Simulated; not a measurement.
NaTb2Sc2FeO9, 15 atoms in the cell. It takes space group P4/mmm (No. 123, tetragonal). The conventional cell has a = 3.860 Å, b = 3.860 Å, c = 12.406 Å, α = 90.00°, β = 90.00°, γ = 90.00°. Na (site symmetry 4/mmm) is surrounded by 4 O at 2.73 Å. Tb (site symmetry 4mm) is surrounded by 4 O at 2.36 Å. Around Sc (site symmetry 4mm) lie 5 O at 2.02 to 2.03 Å. Around Fe (site symmetry 4/mmm) lie 6 O at 1.77 to 1.93 Å. Around O (site symmetry mmm) lie 2 Fe at 1.93 Å. O (site symmetry 4mm) has 1 Fe at 1.77 Å as nearest neighbours. O (site symmetry 2mm) has 2 Sc at 2.03 Å as nearest neighbours. O (site symmetry 4/mmm) is surrounded by 2 Sc at 2.02 Å. The cell was built by a generator and needn't be a form met in nature.

| Item | Value |
| --- | --- |
| Program | unnamed code |
| Task | single point |
| Functional | PBE |
| Potentials or basis | built-in PAW |
| Cutoff | 420 eV (not typed: the program's choice for these potentials) |
| k mesh | 7 × 7 × 3 |
| Occupations | fermi-dirac, width 0.05 eV |
| Spin | collinear spin, ferromagnetic start |
| Starting moments | [0.0, 6.0, 6.0, 0.0, 0.0, 3.0, 0.0, 0.0, 0.0, 0.0, 0.0, 0.0, 0.0, 0.0, 0.0] μB |

Potentials or basis: built-in PAW.

The run is started by

```sh
$ dft run input.yaml --threads 8 --pin off --max-ram 20480MiB --backend cpu --events-out ev --progress --plain --runs-dir out
```

Hardware: 8 threads of AMD EPYC 7R13 Processor (Zen 3), on a shared host.

Task: Estimate the wall time of this run.

Result: Run time: 11 min on 8 threads of AMD EPYC 7R13 Processor (Zen 3), with other jobs on the host, peak memory 6.5 GiB. Counts: scf iterations 138, plane waves 3641, k points 44, bands 93.
